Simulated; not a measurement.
# An O vacancy in beta-gallia Al2O3, 119 atoms, charge 0

Aim: the barrier for an atom's jump, from a relaxed start and a climbing-image band; single points by other levels frame it (PBEsol and HSE06).

Program: an electronic-structure code, PAW, plane waves. These are calculated values, not measurements.

### 1 The system as built

119 atoms (48 Al, 71 O); a = 11.813 Å, b = 8.757 Å, c = 11.270 Å, α = 90.00°, β = 104.07°, γ = 90.00°. All atoms were shaken off their sites by about 0.02 Å along each axis. Defect site 1: (0.495, 0.333, 0.628).

Steps to follow: (2) PBEsol relaxation at the single k point (¼, ¼, ¼), on 1 × NVIDIA GB200 with 8 threads of Arm Neoverse-V2; (3) HSE06 single point at the single k point (¼, ¼, ¼), on 1 × NVIDIA GB200 with 8 threads of Arm Neoverse-V2; (4) PBEsol band at the single k point (¼, ¼, ¼), on 1 × NVIDIA GB200 with 8 threads of Arm Neoverse-V2; (5) HSE06 single point at the single k point (¼, ¼, ¼), on 1 × NVIDIA GB200 with 8 threads of Arm Neoverse-V2.

### 2 Relaxing the atoms with PBEsol

Input file in.yaml:

```yaml
crystal:
  lattice:
    - [11.812517, 0.000000, -0.029897]
    - [0.000000, 8.757462, 0.000000]
    - [-2.711616, 0.000000, 10.939057]
  atoms:
    - { symbol: Al, position: [0.407947, 0.166955, 0.100296] }
    - { symbol: Al, position: [0.408421, 0.164462, 0.601107] }
    - { symbol: Al, position: [0.411940, 0.495575, 0.103767] }
    - { symbol: Al, position: [0.409233, 0.498952, 0.602059] }
    - { symbol: Al, position: [0.412772, 0.833023, 0.100795] }
    - { symbol: Al, position: [0.406758, 0.834410, 0.599413] }
    - { symbol: Al, position: [0.160105, 0.165777, 0.158587] }
    - { symbol: Al, position: [0.158750, 0.173212, 0.656403] }
    - { symbol: Al, position: [0.156269, 0.499138, 0.158917] }
    - { symbol: Al, position: [0.156602, 0.502448, 0.657661] }
    - { symbol: Al, position: [0.158991, 0.832633, 0.158061] }
    - { symbol: Al, position: [0.157588, 0.831568, 0.654438] }
    - { symbol: Al, position: [0.090321, 0.000423, 0.395952] }
    - { symbol: Al, position: [0.093471, 0.003586, 0.895363] }
    - { symbol: Al, position: [0.088437, 0.337107, 0.398623] }
    - { symbol: Al, position: [0.088832, 0.330045, 0.895558] }
    - { symbol: Al, position: [0.088863, 0.664562, 0.398677] }
    - { symbol: Al, position: [0.087702, 0.662095, 0.896643] }
    - { symbol: Al, position: [0.907382, 0.002668, 0.104979] }
    - { symbol: Al, position: [0.907803, 0.002988, 0.601000] }
    - { symbol: Al, position: [0.907944, 0.335556, 0.102042] }
    - { symbol: Al, position: [0.904406, 0.336583, 0.599887] }
    - { symbol: Al, position: [0.908749, 0.665405, 0.099222] }
    - { symbol: Al, position: [0.908315, 0.667785, 0.602226] }
    - { symbol: Al, position: [0.655075, 0.000311, 0.157983] }
    - { symbol: Al, position: [0.655172, 0.001940, 0.658455] }
    - { symbol: Al, position: [0.658083, 0.337298, 0.158240] }
    - { symbol: Al, position: [0.657250, 0.329880, 0.660210] }
    - { symbol: Al, position: [0.661250, 0.663782, 0.159073] }
    - { symbol: Al, position: [0.658179, 0.662989, 0.657950] }
    - { symbol: Al, position: [0.340143, 0.999307, 0.341008] }
    - { symbol: Al, position: [0.343098, 0.999887, 0.840240] }
    - { symbol: Al, position: [0.339221, 0.331854, 0.341119] }
    - { symbol: Al, position: [0.342280, 0.335281, 0.841951] }
    - { symbol: Al, position: [0.340352, 0.667525, 0.340712] }
    - { symbol: Al, position: [0.342551, 0.664817, 0.842574] }
    - { symbol: Al, position: [0.588367, 0.167247, 0.397204] }
    - { symbol: Al, position: [0.588539, 0.171321, 0.895449] }
    - { symbol: Al, position: [0.589884, 0.498939, 0.400822] }
    - { symbol: Al, position: [0.589128, 0.505447, 0.897050] }
    - { symbol: Al, position: [0.587575, 0.830514, 0.397727] }
    - { symbol: Al, position: [0.594469, 0.831733, 0.901158] }
    - { symbol: Al, position: [0.841754, 0.168199, 0.341871] }
    - { symbol: Al, position: [0.842421, 0.166025, 0.839151] }
    - { symbol: Al, position: [0.843944, 0.497446, 0.343968] }
    - { symbol: Al, position: [0.841476, 0.505238, 0.838418] }
    - { symbol: Al, position: [0.845345, 0.834527, 0.339861] }
    - { symbol: Al, position: [0.841994, 0.835124, 0.840884] }
    - { symbol: O, position: [0.339451, 0.167365, 0.446536] }
    - { symbol: O, position: [0.338451, 0.168972, 0.941687] }
    - { symbol: O, position: [0.337412, 0.495099, 0.446361] }
    - { symbol: O, position: [0.338970, 0.500099, 0.943912] }
    - { symbol: O, position: [0.338876, 0.835061, 0.449771] }
    - { symbol: O, position: [0.337702, 0.833314, 0.945770] }
    - { symbol: O, position: [0.327306, 0.165318, 0.218844] }
    - { symbol: O, position: [0.328958, 0.167449, 0.715240] }
    - { symbol: O, position: [0.326395, 0.497559, 0.216794] }
    - { symbol: O, position: [0.327710, 0.500831, 0.719746] }
    - { symbol: O, position: [0.325416, 0.833290, 0.215531] }
    - { symbol: O, position: [0.324762, 0.834142, 0.718814] }
    - { symbol: O, position: [0.004316, 0.165219, 0.371514] }
    - { symbol: O, position: [0.002725, 0.168767, 0.873288] }
    - { symbol: O, position: [0.002848, 0.504815, 0.367672] }
    - { symbol: O, position: [0.003179, 0.503392, 0.869597] }
    - { symbol: O, position: [0.002536, 0.835233, 0.372643] }
    - { symbol: O, position: [0.006550, 0.838198, 0.873575] }
    - { symbol: O, position: [0.160164, 0.003271, 0.056142] }
    - { symbol: O, position: [0.161306, 0.003182, 0.556461] }
    - { symbol: O, position: [0.159487, 0.335659, 0.053297] }
    - { symbol: O, position: [0.163304, 0.334326, 0.552000] }
    - { symbol: O, position: [0.161235, 0.665729, 0.057066] }
    - { symbol: O, position: [0.162746, 0.668688, 0.556757] }
    - { symbol: O, position: [0.838915, 0.996141, 0.450385] }
    - { symbol: O, position: [0.839550, 0.002417, 0.944978] }
    - { symbol: O, position: [0.836453, 0.333677, 0.447879] }
    - { symbol: O, position: [0.837412, 0.335845, 0.945016] }
    - { symbol: O, position: [0.837066, 0.668091, 0.444523] }
    - { symbol: O, position: [0.839302, 0.666107, 0.947160] }
    - { symbol: O, position: [0.177428, 0.997405, 0.281939] }
    - { symbol: O, position: [0.171838, 0.001448, 0.782215] }
    - { symbol: O, position: [0.173076, 0.334795, 0.282738] }
    - { symbol: O, position: [0.176764, 0.335584, 0.783543] }
    - { symbol: O, position: [0.171962, 0.666262, 0.282544] }
    - { symbol: O, position: [0.173524, 0.667158, 0.785311] }
    - { symbol: O, position: [0.826635, 0.998408, 0.216733] }
    - { symbol: O, position: [0.827089, 0.002051, 0.718695] }
    - { symbol: O, position: [0.828232, 0.333493, 0.219114] }
    - { symbol: O, position: [0.824980, 0.336132, 0.716638] }
    - { symbol: O, position: [0.826071, 0.668319, 0.219647] }
    - { symbol: O, position: [0.829756, 0.668624, 0.717610] }
    - { symbol: O, position: [0.492984, 0.000928, 0.127751] }
    - { symbol: O, position: [0.494771, 0.997952, 0.630276] }
    - { symbol: O, position: [0.493239, 0.335502, 0.126495] }
    - { symbol: O, position: [0.496594, 0.667723, 0.127246] }
    - { symbol: O, position: [0.498387, 0.669766, 0.630179] }
    - { symbol: O, position: [0.502680, 0.000950, 0.371978] }
    - { symbol: O, position: [0.504762, 0.003180, 0.874129] }
    - { symbol: O, position: [0.508266, 0.334447, 0.374842] }
    - { symbol: O, position: [0.505795, 0.333738, 0.872129] }
    - { symbol: O, position: [0.501102, 0.667476, 0.368343] }
    - { symbol: O, position: [0.507089, 0.662889, 0.870487] }
    - { symbol: O, position: [0.661765, 0.166691, 0.054877] }
    - { symbol: O, position: [0.663653, 0.168051, 0.554658] }
    - { symbol: O, position: [0.657815, 0.501125, 0.052529] }
    - { symbol: O, position: [0.662430, 0.499581, 0.551156] }
    - { symbol: O, position: [0.662005, 0.832443, 0.053946] }
    - { symbol: O, position: [0.660149, 0.830650, 0.555711] }
    - { symbol: O, position: [0.673857, 0.167252, 0.281797] }
    - { symbol: O, position: [0.672564, 0.172621, 0.784689] }
    - { symbol: O, position: [0.672993, 0.500259, 0.284478] }
    - { symbol: O, position: [0.672718, 0.499613, 0.785798] }
    - { symbol: O, position: [0.673884, 0.829752, 0.285078] }
    - { symbol: O, position: [0.674956, 0.836335, 0.784634] }
    - { symbol: O, position: [0.990600, 0.170891, 0.127824] }
    - { symbol: O, position: [0.995982, 0.165220, 0.631657] }
    - { symbol: O, position: [0.994916, 0.499844, 0.128620] }
    - { symbol: O, position: [0.994955, 0.493875, 0.627984] }
    - { symbol: O, position: [0.998234, 0.832310, 0.129145] }
    - { symbol: O, position: [0.994134, 0.832164, 0.628901] }
  symmetry: { detect: false }
kpoints:
  mp_grid: { grid: [1, 1, 1], shift: [0.25, 0.25, 0.25] }
hamiltonian:
  xc: pbesol
scf:
  occupations: { method: fermi_dirac, width: 0.01 }
relax:
  f_tol: 0.03
  max_steps: 80
  escape_saddle: false
  adjacent_minimum: "off"
output:
  forces: true
  eigenvalues: true
  populations: true
```

Started as:

```
$ dft run in.yaml --threads 8 --pin off --max-ram 118750MiB --runs-dir r --events-out ev --progress --plain --backend cuda --devices 0, --max-vram 170GiB
```

From the report of the run (the log itself wasn't saved):

```csv
item,value
plane waves,22079
k points,1
bands,404
electrons,570
SCF iterations of the last step,6
free energy (eV),-65177.1300
E at zero smearing (eV),-65177.1300
Fermi energy (eV),9.903
largest force (eV/Å),0.013 on atom 28
```

It took 6.2 s on 1 × NVIDIA GB200 with 8 threads of Arm Neoverse-V2, shared host; peak host memory 1.9 GiB.

The walk:

| accepted step | energy change (eV) | largest force component (eV/Å) | SCF cycles |
| --- | --- | --- | --- |
| 1 | 0.000 | 2.071 | 6 |
| 2 | -1.351 | 1.283 | 5 |
| 3 | -2.093 | 0.233 | 5 |
| 4 | -2.110 | 0.077 | 5 |
| 5 | -2.113 | 0.033 | 6 |
| 6 | -2.113 | 0.012 | 6 |

Largest shifts, less the median shift:

```
atom  shift (Å)      dx      dy      dz
 Al2      0.173   0.073   0.155   0.025
 Al4      0.133   0.065  -0.116   0.015
O105      0.089  -0.076  -0.012   0.044
O103      0.084  -0.082   0.015   0.005
Al22      0.078   0.072  -0.023   0.020
 O95      0.075  -0.053  -0.052  -0.013
 O73      0.069  -0.009   0.042  -0.053
 O79      0.068  -0.059   0.029   0.014
```

The shell about the vacant site (Å):

| atom | before (Å) | after (Å) | own shift (Å) |
| --- | --- | --- | --- |
| Al2 | 1.782 | 1.610 | 0.173 |
| Al4 | 1.753 | 1.618 | 0.136 |
| Al28 | 1.862 | 1.913 | 0.063 |
| O99 | 2.719 | 2.668 | 0.051 |
| O103 | 2.749 | 2.676 | 0.081 |
| O105 | 2.761 | 2.682 | 0.088 |
| O109 | 2.772 | 2.774 | 0.039 |
| O111 | 2.804 | 2.779 | 0.038 |

Top filled level 7.978 eV, lowest empty level 11.828 eV: 3.85 eV apart at the single k point (¼, ¼, ¼).

### 3 Single point with HSE06

Input file in.yaml:

```yaml
crystal:
  lattice:
    - [11.812517, 0.000000, -0.029897]
    - [0.000000, 8.757462, 0.000000]
    - [-2.711616, 0.000000, 10.939057]
  atoms:
    - { symbol: Al, position: [0.408631, 0.167127, 0.101750] }
    - { symbol: Al, position: [0.415320, 0.182023, 0.603525] }
    - { symbol: Al, position: [0.408621, 0.500532, 0.101768] }
    - { symbol: Al, position: [0.415255, 0.485596, 0.603551] }
    - { symbol: Al, position: [0.408550, 0.833820, 0.101874] }
    - { symbol: Al, position: [0.409416, 0.833792, 0.602459] }
    - { symbol: Al, position: [0.157848, 0.167012, 0.158791] }
    - { symbol: Al, position: [0.159226, 0.166812, 0.658269] }
    - { symbol: Al, position: [0.157839, 0.500558, 0.158825] }
    - { symbol: Al, position: [0.159187, 0.500798, 0.658319] }
    - { symbol: Al, position: [0.158027, 0.833798, 0.159123] }
    - { symbol: Al, position: [0.158052, 0.833800, 0.658782] }
    - { symbol: Al, position: [0.090294, 0.000394, 0.398276] }
    - { symbol: Al, position: [0.090978, 0.000217, 0.898085] }
    - { symbol: Al, position: [0.090271, 0.333834, 0.398035] }
    - { symbol: Al, position: [0.090911, 0.333803, 0.898012] }
    - { symbol: Al, position: [0.090271, 0.667283, 0.398285] }
    - { symbol: Al, position: [0.090947, 0.667395, 0.898100] }
    - { symbol: Al, position: [0.908645, 0.000424, 0.101854] }
    - { symbol: Al, position: [0.909167, 0.000565, 0.602111] }
    - { symbol: Al, position: [0.908894, 0.333791, 0.101861] }
    - { symbol: Al, position: [0.911150, 0.333823, 0.601812] }
    - { symbol: Al, position: [0.908695, 0.667174, 0.101906] }
    - { symbol: Al, position: [0.909196, 0.667106, 0.602156] }
    - { symbol: Al, position: [0.657541, 0.000501, 0.158784] }
    - { symbol: Al, position: [0.655666, 0.000327, 0.658703] }
    - { symbol: Al, position: [0.657700, 0.333830, 0.158896] }
    - { symbol: Al, position: [0.661730, 0.333835, 0.660563] }
    - { symbol: Al, position: [0.657563, 0.667166, 0.158808] }
    - { symbol: Al, position: [0.655687, 0.667298, 0.658745] }
    - { symbol: Al, position: [0.341955, 0.000699, 0.342610] }
    - { symbol: Al, position: [0.342122, 0.000670, 0.840507] }
    - { symbol: Al, position: [0.341254, 0.333813, 0.341769] }
    - { symbol: Al, position: [0.341173, 0.333826, 0.840100] }
    - { symbol: Al, position: [0.341961, 0.666911, 0.342641] }
    - { symbol: Al, position: [0.342133, 0.666980, 0.840562] }
    - { symbol: Al, position: [0.589446, 0.167181, 0.397223] }
    - { symbol: Al, position: [0.590287, 0.167106, 0.898346] }
    - { symbol: Al, position: [0.589490, 0.500349, 0.397279] }
    - { symbol: Al, position: [0.590319, 0.500570, 0.898374] }
    - { symbol: Al, position: [0.590336, 0.833766, 0.397902] }
    - { symbol: Al, position: [0.590743, 0.833839, 0.898894] }
    - { symbol: Al, position: [0.841597, 0.167172, 0.341393] }
    - { symbol: Al, position: [0.842551, 0.166786, 0.841587] }
    - { symbol: Al, position: [0.841605, 0.500499, 0.341436] }
    - { symbol: Al, position: [0.842548, 0.500830, 0.841633] }
    - { symbol: Al, position: [0.841352, 0.833837, 0.341555] }
    - { symbol: Al, position: [0.841293, 0.833814, 0.840932] }
    - { symbol: O, position: [0.340235, 0.167521, 0.445807] }
    - { symbol: O, position: [0.338681, 0.167492, 0.944976] }
    - { symbol: O, position: [0.340215, 0.500066, 0.445833] }
    - { symbol: O, position: [0.338653, 0.500138, 0.944993] }
    - { symbol: O, position: [0.338892, 0.833818, 0.445554] }
    - { symbol: O, position: [0.338341, 0.833833, 0.945030] }
    - { symbol: O, position: [0.326240, 0.167168, 0.216901] }
    - { symbol: O, position: [0.327409, 0.167165, 0.717364] }
    - { symbol: O, position: [0.326228, 0.500419, 0.216917] }
    - { symbol: O, position: [0.327353, 0.500481, 0.717369] }
    - { symbol: O, position: [0.326367, 0.833762, 0.217293] }
    - { symbol: O, position: [0.326764, 0.833807, 0.717441] }
    - { symbol: O, position: [0.004274, 0.167105, 0.371531] }
    - { symbol: O, position: [0.004859, 0.166915, 0.871604] }
    - { symbol: O, position: [0.004271, 0.500554, 0.371540] }
    - { symbol: O, position: [0.004853, 0.500673, 0.871616] }
    - { symbol: O, position: [0.004005, 0.833852, 0.371545] }
    - { symbol: O, position: [0.004242, 0.833830, 0.871429] }
    - { symbol: O, position: [0.161235, 0.000294, 0.054915] }
    - { symbol: O, position: [0.160668, 0.999908, 0.554716] }
    - { symbol: O, position: [0.161060, 0.333801, 0.054833] }
    - { symbol: O, position: [0.160567, 0.333828, 0.554552] }
    - { symbol: O, position: [0.161179, 0.667265, 0.054936] }
    - { symbol: O, position: [0.160643, 0.667675, 0.554728] }
    - { symbol: O, position: [0.837212, 0.000805, 0.445608] }
    - { symbol: O, position: [0.837374, 0.000610, 0.944874] }
    - { symbol: O, position: [0.837905, 0.333825, 0.445736] }
    - { symbol: O, position: [0.838289, 0.333785, 0.944801] }
    - { symbol: O, position: [0.837277, 0.666886, 0.445630] }
    - { symbol: O, position: [0.837473, 0.667032, 0.944926] }
    - { symbol: O, position: [0.172906, 0.000596, 0.283308] }
    - { symbol: O, position: [0.173217, 0.000387, 0.782951] }
    - { symbol: O, position: [0.172659, 0.333772, 0.282979] }
    - { symbol: O, position: [0.172881, 0.333813, 0.782713] }
    - { symbol: O, position: [0.172905, 0.667001, 0.283341] }
    - { symbol: O, position: [0.173193, 0.667274, 0.782962] }
    - { symbol: O, position: [0.826252, 0.000756, 0.217216] }
    - { symbol: O, position: [0.825205, 0.001425, 0.716370] }
    - { symbol: O, position: [0.826398, 0.333806, 0.217174] }
    - { symbol: O, position: [0.827532, 0.333802, 0.716566] }
    - { symbol: O, position: [0.826277, 0.666903, 0.217235] }
    - { symbol: O, position: [0.825241, 0.666204, 0.716392] }
    - { symbol: O, position: [0.494813, 0.000486, 0.128379] }
    - { symbol: O, position: [0.493883, 0.003853, 0.629070] }
    - { symbol: O, position: [0.494840, 0.333844, 0.128008] }
    - { symbol: O, position: [0.494818, 0.667165, 0.128372] }
    - { symbol: O, position: [0.493871, 0.663711, 0.629048] }
    - { symbol: O, position: [0.504861, 0.000183, 0.370979] }
    - { symbol: O, position: [0.505301, 0.000324, 0.872332] }
    - { symbol: O, position: [0.504286, 0.333776, 0.370998] }
    - { symbol: O, position: [0.504727, 0.333853, 0.867442] }
    - { symbol: O, position: [0.504875, 0.667309, 0.371027] }
    - { symbol: O, position: [0.505309, 0.667315, 0.872365] }
    - { symbol: O, position: [0.661304, 0.167565, 0.054791] }
    - { symbol: O, position: [0.657012, 0.169622, 0.555221] }
    - { symbol: O, position: [0.661365, 0.500099, 0.054815] }
    - { symbol: O, position: [0.657084, 0.498039, 0.555250] }
    - { symbol: O, position: [0.662079, 0.833828, 0.055312] }
    - { symbol: O, position: [0.659873, 0.833796, 0.555001] }
    - { symbol: O, position: [0.672890, 0.167390, 0.283081] }
    - { symbol: O, position: [0.672220, 0.169172, 0.782390] }
    - { symbol: O, position: [0.672913, 0.500274, 0.283102] }
    - { symbol: O, position: [0.672268, 0.498523, 0.782425] }
    - { symbol: O, position: [0.673057, 0.833807, 0.283059] }
    - { symbol: O, position: [0.672557, 0.833798, 0.783034] }
    - { symbol: O, position: [0.994559, 0.166998, 0.128214] }
    - { symbol: O, position: [0.995513, 0.166558, 0.628745] }
    - { symbol: O, position: [0.994569, 0.500567, 0.128273] }
    - { symbol: O, position: [0.995510, 0.501082, 0.628798] }
    - { symbol: O, position: [0.994542, 0.833825, 0.128293] }
    - { symbol: O, position: [0.994519, 0.833851, 0.628981] }
  symmetry: { detect: false }
kpoints:
  mp_grid: { grid: [1, 1, 1], shift: [0.25, 0.25, 0.25] }
hamiltonian:
  xc: hse06
scf:
  occupations: { method: fermi_dirac, width: 0.01 }
output:
  forces: true
  eigenvalues: true
  populations: true
  eigenstates: { kpoints: [[0.25, 0.25, 0.25]], e_range: [-6.0, 6.0], localisation: true }
```

Started as:

```
$ dft run in.yaml --threads 8 --pin off --max-ram 118750MiB --runs-dir r --events-out ev --progress --plain --backend cuda --devices 0, --max-vram 170GiB
```

The log of this run was not kept. Its report gave:

```
                   item            value
            plane waves            22079
               k points                1
                  bands              404
              electrons              570
         SCF iterations               13
   outer exchange loops                2
       free energy (eV)      -66278.2489
E at zero smearing (eV)      -66278.2489
      Fermi energy (eV)            9.905
   largest force (eV/Å)  0.225 on atom 2
```

It took 24 s on 1 × NVIDIA GB200 with 8 threads of Arm Neoverse-V2, shared host; peak host memory 4 GiB.

Spacing of the frontier levels at the single k point (¼, ¼, ¼): 5.15 eV (7.328 to 12.482 eV).

The states next to the gap (eigenstates.tsv), from the top filled level:

```csv
level (eV),spin,filling,atoms sharing it,main element,its share,largest atom
0.00,both,2.00,6.4,Al,0.64,Al2 (0.26)
5.15,both,0.00,20.3,Al,0.53,Al28 (0.13)
5.53,both,0.00,46.6,O,0.53,–
```


(Part 1 of 2 ends here.)
